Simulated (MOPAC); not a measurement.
# C6H8Sn (SMILES [SnH3][c]1ccccc1) at PM7-HH, part 2 of 2

MOPAC 23.2.5. The steps go on from the part before.

## (3) The doublet cation: a geometry optimisation at PM7-HH

Contents of calc.mop:

```
pm7-hh disp gnorm=0.05 charge=1 doublet cycles=300 threads=1 aux(precision=6)
C6H8Sn, PM7-HH

Sn -1.142763 1 0.066367 1 2.407940 1
C -0.230729 1 0.004490 1 0.470847 1
C 0.935380 1 -0.728635 1 0.247480 1
C 1.538021 1 -0.769098 1 -1.010935 1
C 0.976198 1 -0.069594 1 -2.076075 1
C -0.188367 1 0.666076 1 -1.870773 1
C -0.781098 1 0.698373 1 -0.607460 1
H -0.389680 1 1.293134 1 3.315632 1
H -2.799678 1 0.403435 1 2.219413 1
H -0.922977 1 -1.443633 1 3.160427 1
H 1.405937 1 -1.291272 1 1.054205 1
H 2.446677 1 -1.347496 1 -1.160663 1
H 1.441583 1 -0.098066 1 -3.058349 1
H -0.635861 1 1.215150 1 -2.695941 1
H -1.692644 1 1.284832 1 -0.488882 1
```

Command:

```sh
$ mopac calc.mop
```

calc.out (excerpt; [...] marks lines left out):

```text
MOPAC v23.2.5
PM7-HH CALCULATION RESULTS
[...]
 *  GNORM      - EXIT WHEN GRADIENT NORM DROPS BELOW 0.050
[...]
           Empirical Formula: C6 H8 Sn  =    15 atoms
      MOLECULAR POINT GROUP   :   C1
[...]
 CYCLE:     1 TIME:   0.906 TIME LEFT:  2.00D  GRAD.:   128.207 HEAT:  265.5639
[...]
 CYCLE:   109 TIME:   0.008 TIME LEFT:  2.00D  GRAD.:     0.047 HEAT:  257.5623
[...]
     SCF FIELD WAS ACHIEVED
[...]
                              SUM =        257.56235 KCAL/MOL = FINAL HEAT OF FORMATION
          TOTAL ENERGY            =       -924.17592 EV
          ELECTRONIC ENERGY       =      -3996.25089 EV
          CORE-CORE REPULSION     =       3072.07497 EV
          COSMO AREA              =        164.28 SQUARE ANGSTROMS
          COSMO VOLUME            =        165.23 CUBIC ANGSTROMS
          GRADIENT NORM           =          0.04723          =       0.01220 PER ATOM
          IONIZATION POTENTIAL    =         14.534217 EV
          ALPHA SOMO LUMO (EV)    =        -14.534 -5.338
          BETA  SOMO LUMO (EV)    =        -14.703 -7.083
          NO. OF ALPHA ELECTRONS  =         18
          NO. OF BETA  ELECTRONS  =         17
          MOLECULAR WEIGHT        =        198.8192         POINT GROUP:  C1
[...]
              NET ATOMIC CHARGES AND DIPOLE CONTRIBUTIONS
  ATOM NO.   TYPE          CHARGE      No. of ELECS.   s-Pop       p-Pop
    1         Sn           0.994321        3.0057     0.92473     2.08095
    2          C          -0.218059        4.2181     1.21972     2.99834
    3          C          -0.067629        4.0676     1.10794     2.95969
    4          C          -0.174868        4.1749     1.09556     3.07930
    5          C           0.017808        3.9822     1.11843     2.86377
    6          C          -0.174899        4.1749     1.09558     3.07932
    7          C          -0.067737        4.0677     1.10802     2.95972
    8          H          -0.087368        1.0874     1.08737
    9          H          -0.104721        1.1047     1.10472
   10          H          -0.104151        1.1042     1.10415
   11          H           0.194980        0.8050     0.80502
   12          H           0.200972        0.7990     0.79903
[...]
 DIPOLE           X         Y         Z       TOTAL
 POINT-CHG.     0.781    -0.364    -2.147     2.313
 HYBRID         0.979     0.296    -1.496     1.813
 SUM            1.761    -0.067    -3.643     4.047
[...]
 * JOB ENDED NORMALLY *
[...]
```

Wall time 2 s (1 thread of AMD EPYC 7R43 (Zen 3), shared host).

Step by step:

| step | energy from the first frame kept (eV) | largest force (eV/Å) |
| --- | --- | --- |
| 0 | 0.0000 | 2.7464 |
| 5 | -0.2120 | 0.4142 |
| 10 | -0.2196 | 0.1497 |
| 15 | -0.2213 | 0.0452 |
| 20 | -0.2216 | 0.0123 |
| 25 | -0.2218 | 0.0108 |
| 30 | -0.2219 | 0.0116 |
| 35 | -0.2239 | 0.1551 |
| 40 | -0.2557 | 0.1396 |
| 45 | -0.3079 | 0.2059 |
| 50 | -0.3393 | 0.0926 |
| 55 | -0.3451 | 0.0478 |
| 60 | -0.3466 | 0.0199 |
| 65 | -0.3467 | 0.0053 |
| 70 | -0.3467 | 0.0026 |
| 75 | -0.3468 | 0.0022 |
| 80 | -0.3468 | 0.0010 |
| 85 | -0.3468 | 0.0038 |
| 90 | -0.3468 | 0.0229 |
| 95 | -0.3469 | 0.0065 |
| 100 | -0.3470 | 0.0033 |
| 105 | -0.3470 | 0.0020 |
| 108 | -0.3470 | 0.0009 |

After the run. Bond lengths: Sn1–C2 2.248 Å, C2–C3 1.405 Å, C3–C4 1.387 Å, C4–C5 1.407 Å, C5–C6 1.407 Å, C2–C7 1.405 Å, C6–C7 1.387 Å, Sn1–H8 1.704 Å, Sn1–H9 1.701 Å, Sn1–H10 1.701 Å, C3–H11 1.097 Å, C4–H12 1.097 Å, C5–H13 1.101 Å, C6–H14 1.097 Å, C7–H15 1.097 Å. Some angles: Sn1–C2–C3 117.9°, Sn1–C2–C7 117.9°, C3–C2–C7 121.4°, C2–C3–C4 116.8°, C3–C4–C5 119.7°, C4–C5–C6 120.8°, C5–C6–C7 119.7°, C2–C7–C6 116.8°, C2–Sn1–H8 99.9°, C2–Sn1–H9 104.8°.

## (4) Results

This closing draws on all 2 parts.

At PM7-HH:

| quantity | value |
| --- | --- |
| run 1, PM7-HH: total energy at the end | -34.27116 Eh |
| run 1, PM7-HH: dipole moment | 1.60 D |
| run 1, PM7-HH: HOMO energy | -9.18 eV |
| run 1, PM7-HH: LUMO energy | 0.73 eV |
| run 1, PM7-HH: HOMO–LUMO gap | 9.91 eV |
| run 1, PM7-HH: dispersion energy | -3.75 kJ/mol |
| run 1, PM7-HH: heat of formation | 64.2 kcal/mol |
| doublet cation: total energy at the end | -33.96284 Eh |
| doublet cation: HOMO energy (over α and β) | -14.53 eV |
| doublet cation: LUMO energy (over α and β) | -7.08 eV |
| doublet cation: dispersion energy | -3.95 kJ/mol |
| doublet cation: heat of formation | 257.6 kcal/mol |
| doublet cation: ⟨S²⟩ | 0.799 |
| adiabatic ionisation energy (to the doublet cation, no zero-point term) | 8.385 eV |

In words: The adiabatic ionisation energy (to the doublet cation, no zero-point term) is 8.38 eV (809 kJ/mol). The optimisation (run 1, PM7-HH) took 32 steps and changed the energy by -0.063 eV. The optimisation (doublet cation) took 108 steps and changed the energy by -0.347 eV.
